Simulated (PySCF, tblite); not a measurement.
# C6H10BNO: geometry, infrared bands and NMR shifts

Aim: predict the infrared bands and NMR shifts of C6H10BNO (`C#CB(NC)[C@@H]1CCO1`).

Programs: tblite 0.8.0 and PySCF 2.14.0, with density-fitted response routines of our own. Each step states its level of theory. These are calculated values for one molecule in the gas phase, unless marked as measured. Atoms are numbered from 0 throughout.

### Step 1. The starting structure

19 atoms, charge 0, multiplicity 1; geometry from: force field or distance geometry start.

Bonds of the start (Å): C0–C1 1.20, C1–B2 1.57, B2–N3 1.52, N3–C4 1.45, B2–C5 1.58, C5–C6 1.52, C6–C7 1.52, C7–O8 1.41, O8–C5 1.41, C0–H9 1.06, N3–H10 1.04, C4–H11 1.11, C4–H12 1.09, C4–H13 1.12, C5–H14 1.10, C6–H15 1.07, C6–H16 1.11, C7–H17 1.09, C7–H18 1.11.

### Step 2. Relaxing the molecule with GFN2-xTB

What the job is given:

```
{"job": {"kind": "relax", "xc": "GFN2-xTB", "basis": "xTB"}, "charge": 0, "multiplicity": 1}
C     -1.635300     2.314300    -1.331600
C     -1.195400     1.473000    -0.604600
B     -0.580900     0.377700     0.344900
N     -1.074000    -1.048800     0.192300
C     -2.495900    -1.180400     0.436900
C      0.979000     0.510700     0.591900
C      1.821800    -0.023700    -0.560600
C      2.703900    -0.333200     0.642600
O      1.509800    -0.555700     1.355200
H     -2.038300     3.063000    -1.967700
H     -0.894400    -1.364700    -0.781500
H     -2.715300    -1.496900     1.474200
H     -3.039800    -0.271500     0.163700
H     -2.841800    -2.005400    -0.234900
H      1.341200     1.482700     0.949300
H      2.193600     0.701900    -1.261200
H      1.416500    -0.975100    -0.954000
H      3.193100     0.568900     1.018300
H      3.342400    -1.227600     0.519400
```

Started as:

```
$ OMP_NUM_THREADS=1 python probes_run.py task.json out
```

One launch serves the whole session: the jobs run in the order shown.

Output:

```text
step      E/eV     max force
  0    -707.65467    2.821
  1    -707.95264    4.259
  2    -708.11593    3.626
  3    -708.31239    0.783
  4    -708.41319    0.718
  5    -708.49259    0.778
  6    -708.59128    0.828
  7    -708.70998    1.126
  8    -708.83168    1.157
  9    -708.95827    1.056
 10    -709.06295    0.900
 11    -709.14917    0.977
 12    -709.20358    0.964
 13    -709.21585    2.310
 14    -709.30220    0.683
 15    -709.34379    0.481
 16    -709.40963    0.449
 17    -709.45284    0.672
 18    -709.49482    0.612
 19    -709.54062    0.524
 20    -709.59378    0.543
 21    -709.65476    0.641
 22    -709.72587    0.631
 23    -709.77823    1.267
 24    -709.82240    0.681
 25    -709.84982    0.621
 26    -709.87253    0.445
 27    -709.88177    0.257
 28    -709.89488    0.204
 29    -709.90630    0.237
 30    -709.91246    0.217
 31    -709.92001    0.188
 32    -709.92656    0.187
 33    -709.93171    0.168
 34    -709.93583    0.134
 35    -709.93991    0.164
 36    -709.94373    0.140
 37    -709.94675    0.145
 38    -709.94920    0.116
 39    -709.95136    0.105
 40    -709.95366    0.106
 41    -709.95594    0.120
 42    -709.95825    0.129
 43    -709.96003    0.097
 44    -709.96143    0.094
 45    -709.96278    0.090
 46    -709.96455    0.119
 47    -709.96699    0.163
 48    -709.97016    0.167
 49    -709.97378    0.151
 50    -709.97774    0.174
 51    -709.98190    0.152
 52    -709.98574    0.134
 53    -709.98845    0.111
 54    -709.99012    0.089
 55    -709.99134    0.096
 56    -709.99266    0.100
 57    -709.99416    0.099
 58    -709.99566    0.113
 59    -709.99691    0.109
 60    -709.99799    0.088
 61    -709.99914    0.081
 62    -710.00068    0.099
 63    -710.00241    0.117
 64    -710.00448    0.126
 65    -710.00689    0.125
 66    -710.00974    0.149
 67    -710.01277    0.152
 68    -710.01559    0.125
 69    -710.01751    0.106
 70    -710.01866    0.084
 71    -710.01940    0.088
 72    -710.01996    0.084
 73    -710.02075    0.169
 74    -710.02141    0.046
 75    -710.02187    0.048
 76    -710.02226    0.072
 77    -710.02256    0.077
 78    -710.02286    0.049
 79    -710.02319    0.040
 80    -710.02352    0.043
 81    -710.02381    0.057
 82    -710.02413    0.067
 83    -710.02452    0.041
 84    -710.02496    0.049
 85    -710.02536    0.051
 86    -710.02566    0.053
 87    -710.02590    0.051
 88    -710.02627    0.050
 89    -710.02682    0.052
 90    -710.02792    0.064
 91    -710.02825    0.069
 92    -710.02871    0.042
 93    -710.02922    0.055
 94    -710.02993    0.075
 95    -710.03061    0.081
 96    -710.03112    0.058
 97    -710.03154    0.055
 98    -710.03195    0.065
 99    -710.03245    0.083
100    -710.03279    0.058
101    -710.03302    0.032
102    -710.03315    0.027
103    -710.03328    0.029
104    -710.03339    0.026
105    -710.03347    0.022
106    -710.03354    0.022
107    -710.03360    0.024
108    -710.03369    0.022
109    -710.03380    0.022
110    -710.03396    0.029
111    -710.03413    0.030
112    -710.03431    0.032
113    -710.03452    0.039
114    -710.03480    0.045
115    -710.03521    0.055
116    -710.03579    0.079
117    -710.03644    0.096
118    -710.03710    0.099
119    -710.03726    0.090
120    -710.03837    0.061
121    -710.03894    0.047
122    -710.03983    0.061
123    -710.04016    0.072
124    -710.04041    0.041
125    -710.04065    0.032
126    -710.04080    0.034
127    -710.04093    0.028
128    -710.04102    0.023
129    -710.04107    0.020
130    -710.04109    0.013
131    -710.04113    0.017
132    -710.04118    0.020
133    -710.04123    0.019
134    -710.04128    0.014
135    -710.04131    0.012
136    -710.04133    0.011
137    -710.04136    0.013
138    -710.04138    0.017
139    -710.04141    0.017
140    -710.04142    0.009
```

Along the way: (not every step is listed)

```
step  energy from step 0 (eV)  largest force (eV/Å)
   0                   0.0000                2.8209
   1                  -0.2980                4.2591
   2                  -0.4613                3.6257
   3                  -0.6577                0.7831
   4                  -0.7585                0.7184
   5                  -0.8379                0.7776
   6                  -0.9366                0.8282
   7                  -1.0553                1.1264
   8                  -1.1770                1.1567
  20                  -1.9391                0.5426
  32                  -2.2719                0.1866
  44                  -2.3068                0.0941
  56                  -2.3380                0.1004
  68                  -2.3609                0.1246
  80                  -2.3688                0.0432
  92                  -2.3740                0.0424
 104                  -2.3787                0.0263
 116                  -2.3811                0.0787
 128                  -2.3863                0.0226
 135                  -2.3866                0.0116
 136                  -2.3867                0.0112
 137                  -2.3867                0.0131
 138                  -2.3867                0.0175
 139                  -2.3867                0.0172
 140                  -2.3868                0.0091
```

Close pairs (by a distance rule), those that changed most:

```
  bond  before (Å)  after (Å)  change (Å)
 B2–N3       1.517      1.377      -0.140
 C1–B2       1.574      1.517      -0.057
 C5–O8       1.415      1.457      +0.042
N3–H10       1.039      1.013      -0.027
C4–H13       1.119      1.094      -0.025
C6–H16       1.106      1.088      -0.019
 C5–C6       1.525      1.543      +0.019
 B2–C5       1.585      1.601      +0.016
```

The end geometry stands in the next job.

### Step 3. Infrared spectrum with GFN2-xTB

What the job is given:

```
{"job": {"kind": "ir", "xc": "GFN2-xTB", "basis": "xTB"}, "charge": 0, "multiplicity": 1}
C     -1.787947     2.168413    -1.508048
C     -1.249642     1.377642    -0.777976
B     -0.552858     0.383008     0.131619
N     -1.168736    -0.755579     0.600432
C     -2.515051    -1.218789     0.375797
C      0.976314     0.611047     0.547725
C      2.043346     0.434968    -0.553203
C      2.577548    -0.691336     0.330077
O      1.552766    -0.496314     1.299041
H     -2.255000     2.863620    -2.144640
H     -0.621766    -1.366642     1.194268
H     -3.051575    -1.330558     1.321922
H     -3.041665    -0.497282    -0.246196
H     -2.514049    -2.187425    -0.132344
H      1.119890     1.541777     1.112804
H      2.716399     1.276511    -0.694811
H      1.650817     0.115394    -1.515768
H      3.572471    -0.523421     0.756767
H      2.538933    -1.695783    -0.104928
```

Output:

```text
mode    cm-1     km/mol
  1      41.1      2.70
  2      67.8      1.35
  3      96.1      0.76
  4     121.0      2.89
  5     140.7      1.33
  6     154.8      2.82
  7     202.4      0.22
  8     279.3      2.89
  9     298.9      5.42
 10     390.7      2.08
 11     476.5      9.83
 12     553.4      6.85
 13     645.1      2.23
 14     679.1     21.35
 15     696.5     37.35
 16     737.2     79.56
 17     792.1      1.61
 18     812.2      0.65
 19     958.4     41.63
 20     993.0     43.79
 21    1027.4      6.04
 22    1047.1     13.66
 23    1060.7     17.64
 24    1071.6     72.69
 25    1110.8      1.17
 26    1114.1      8.35
 27    1125.9      3.51
 28    1148.5     44.75
 29    1167.1      0.35
 30    1207.1      1.06
 31    1226.6      3.53
 32    1262.6      6.87
 33    1274.6      4.02
 34    1318.4     52.99
 35    1411.1     11.08
 36    1471.6      0.84
 37    1477.9     35.23
 38    1479.4     10.23
 39    1491.9      3.46
 40    1520.1    155.86
 41    2215.5     15.06
 42    2871.1     67.12
 43    2898.6     56.42
 44    2929.4     80.72
 45    2945.1     43.81
 46    2967.9     65.15
 47    3014.5     45.23
 48    3022.8     37.20
 49    3033.8     17.88
 50    3359.9      1.59
 51    3402.0      5.79
```

Which atoms move in the most intense modes:

```
cm⁻¹  km/mol                                 atoms
 737    79.6                     H10 82 %, N3 11 %
1072    72.7             O8 40 %, C7 33 %, C5 10 %
1318    53.0                     H10 62 %, B2 23 %
1520   155.9  N3 37 %, B2 28 %, H11 13 %, H13 13 %
2871    67.1                              H14 93 %
2899    56.4                    H17 49 %, H18 42 %
2929    80.7                    H18 51 %, H17 45 %
2968    65.2                    H11 59 %, H13 37 %
```

### Step 4. Shielding tensors: PBE0/pcSseg-1

Settings changed since step 3:

```diff
@@ -1,2 +1,2 @@
-{"job": {"kind": "ir", "xc": "GFN2-xTB", "basis": "xTB"}, "charge": 0, "multiplicity": 1}
+{"job": {"kind": "nmr", "xc": "PBE0", "basis": "pcSseg-1"}, "charge": 0, "multiplicity": 1}
 C     -1.787947     2.168413    -1.508048
```

Method: GIAO PBE0/pcSseg-1 NMR shielding, non-relativistic, gas phase.

Output:

```text
coarse grid: 15952 points
cycle   1  E = -388.7684412881  dE =  1.234e+00  |g| = 6.575e-01  |ddm| = 3.861e+00
cycle   2  E = -388.6917481245  dE =  7.669e-02  |g| = 9.242e-01  |ddm| = 1.353e+00
cycle   3  E = -388.8566808932  dE = -1.649e-01  |g| = 1.554e-01  |ddm| = 8.603e-01
cycle   4  E = -388.8612792284  dE = -4.598e-03  |g| = 6.421e-02  |ddm| = 1.464e-01
cycle   5  E = -388.8620835465  dE = -8.043e-04  |g| = 3.057e-02  |ddm| = 5.944e-02
cycle   6  E = -388.8623070010  dE = -2.235e-04  |g| = 5.023e-03  |ddm| = 2.587e-02
cycle   7  E = -388.8623123291  dE = -5.328e-06  |g| = 1.186e-03  |ddm| = 4.274e-03
final grid: 154376 points
cycle   8  E = -388.9253516183  dE = -3.881e-05  |g| = 1.262e-02  |ddm| = 3.353e-02
cycle   9  E = -388.9253188542  dE =  3.276e-05  |g| = 1.855e-02  |ddm| = 1.994e-02
cycle  10  E = -388.9253834458  dE = -6.459e-05  |g| = 1.940e-03  |ddm| = 1.225e-02
cycle  11  E = -388.9253842076  dE = -7.617e-07  |g| = 4.026e-04  |ddm| = 1.647e-03
cycle  12  E = -388.9253842296  dE = -2.206e-08  |g| = 2.732e-04  |ddm| = 4.460e-04
cycle  13  E = -388.9253842482  dE = -1.855e-08  |g| = 4.533e-05  |ddm| = 2.030e-04
cycle  14  E = -388.9253842486  dE = -4.637e-10  |g| = 1.307e-05  |ddm| = 4.996e-05
converged SCF energy = -388.9253842486

GIAO shielding tensors (ppm)
atom      isotropic    diamagn.    paramagn.     s11        s22        s33       span
  0 C       79.017     262.551    -183.534     10.729     12.370    213.952    203.223
  1 C       96.984     256.797    -159.813     -4.642      1.116    294.477    299.119
  2 B       70.242     194.686    -124.444     30.563     67.266    112.897     82.334
  3 N      138.943     323.035    -184.092     18.484    168.355    229.990    211.506
  4 C      152.098     241.432     -89.335    129.326    142.494    184.474     55.148
  5 C      105.595     248.599    -143.004     73.638     86.107    157.040     83.402
  6 C      160.825     250.952     -90.127    140.309    157.850    184.316     44.007
  7 C      114.898     247.750    -132.853     85.556     90.935    168.202     82.645
  8 O      319.706     399.692     -79.987    245.594    334.347    379.176    133.582
  9 H       29.107      33.911      -4.804     24.712     25.250     37.360     12.648
 10 H       26.535      34.059      -7.524     19.284     29.300     31.021     11.737
 11 H       28.760      26.028       2.731     24.133     26.532     35.613     11.480
 12 H       27.891      27.613       0.279     23.346     29.092     31.236      7.890
 13 H       28.704      27.199       1.505     24.011     26.783     35.318     11.307
 14 H       26.681      31.108      -4.427     24.436     26.006     29.602      5.166
 15 H       28.935      30.257      -1.323     25.769     27.389     33.645      7.877
 16 H       29.220      31.702      -2.481     26.769     28.564     32.328      5.559
 17 H       26.740      28.377      -1.636     23.550     25.036     31.635      8.085
 18 H       27.074      30.039      -2.965     24.079     25.013     32.129      8.049
```

Run time: 66 s. Hardware: 1 thread of Arm Neoverse N1, shared host; peak memory 0.9 GiB.

The references, computed at this level on geometries of the same kind, shield at (ppm): 1H TMS 31.72, 13C TMS 186.9, 15N NH3 267.7, 17O H2O 336.1, 11B BF3·OEt2 100.1. Their shielding less the atom's gives the shift. The references are single molecules in the gas phase, so shifts against H2O, NH3, PH3, H3PO4 or CFCl3 are not on the usual liquid scales and can be off by tens of ppm. Atoms listed in one row are averaged.

```
        atoms                              environment  σ (ppm)  δ (ppm)  δ scaled to CDCl3
           C0                   terminal alkyne carbon     79.0    107.9              103.4
           C1                            alkyne carbon     97.0     89.9               85.9
           C5                 sp3 CH bonded to B and O    105.6     81.3               77.5
           C7                      sp3 CH2 bonded to O    114.9     72.0               68.4
           C4                methyl carbon bonded to N    152.1     34.8               32.1
           C6                        sp3 CH2 in a ring    160.8     26.1               23.6
          H10    hydrogen on a nitrogen bonded to C, B    26.53     5.18                  –
          H14  hydrogen on an sp3 CH bonded to B and O    26.68     5.04               4.85
          H17       hydrogen on an sp3 CH2 bonded to O    26.74     4.98               4.80
          H18       hydrogen on an sp3 CH2 bonded to O    27.07     4.64               4.48
H11, H12, H13  hydrogen on a methyl carbon bonded to N    28.45     3.27               3.18
          H15         hydrogen on an sp3 CH2 in a ring    28.93     2.78               2.73
           H9     hydrogen on a terminal alkyne carbon    29.11     2.61               2.57
          H16         hydrogen on an sp3 CH2 in a ring    29.22     2.50               2.46
           B2                   boron bonded to 2 C, N     70.2     29.8                  –
           N3               nitrogen bonded to C, B, H    138.9    128.8                  –
           O8                             ether oxygen    319.7     16.4                  –
```

The scaled column applies a straight-line fit of computed shieldings to shifts measured in CDCl3 (root-mean-square error 0.16 ppm for H, 1.9 ppm for C).

Charges from the same density, by scheme (e):

```
atoms  Mulliken    IAO  Hirshfeld  ESP fit
   C0     -0.27  -0.21      -0.10    -0.43
   C1     -0.06  -0.14      -0.11     0.02
   B2      0.55   0.18       0.15    -0.10
   N3     -0.50  -0.34      -0.15    -0.08
   C4     -0.09  -0.30      -0.06    -0.22
   C5     -0.09  -0.03      -0.02     0.35
   C6     -0.29  -0.29      -0.08    -0.51
   C7      0.09  -0.04       0.00     0.38
   O8     -0.54  -0.44      -0.17    -0.54
```

Mayer bond orders: C0–C1 2.53, C1–B2 0.95, B2–N3 1.40, N3–C4 0.97, B2–C5 0.89, C5–C6 1.04, C6–C7 1.05, C7–O8 0.93, O8–C5 0.87.

Ring of atoms C5, C6, C7, O8: NICS(0) 0.7, NICS(1) 1.9, NICS(1)zz 5.1 ppm (means of both faces).

### Step 5. Outcome

| quantity | value |
| --- | --- |
| strongest single infrared mode (GFN2-xTB) | 1520 cm⁻¹, 156 km/mol |
| zero-point energy (GFN2-xTB) | 95.5 kcal/mol |
| 13C shifts against TMS (PBE0/pcSseg-1) | 107.9, 89.9, 81.3, 72.0, 34.8, 26.1 ppm |
| 1H shifts against TMS (PBE0/pcSseg-1, means over atoms taken as alike) | 5.18, 5.04, 4.98, 4.64, 3.27, 2.78, 2.61, 2.50 ppm |
| 11B shifts against BF3·OEt2 (PBE0/pcSseg-1) | 29.8 ppm |
| 15N shifts against NH3 (PBE0/pcSseg-1) | 128.8 ppm |
| 17O shifts against H2O (PBE0/pcSseg-1) | 16.4 ppm |

What this shows: Over 140 steps the energy fell by 2.387 eV; of the close pairs, B2–N3 changed most, 1.517 to 1.377 Å. All 51 modes are real, so the xTB geometry is a minimum. The strongest single mode, at 1520 cm⁻¹, is carried by N3, B2, H11, H13. Unscaled tight-binding wavenumbers are off by several per cent, some by more. Its intensities can rank the bands wrongly. At PBE0/pcSseg-1: Shielding is most anisotropic at C1 (span 299 ppm, paramagnetic term -160 ppm).
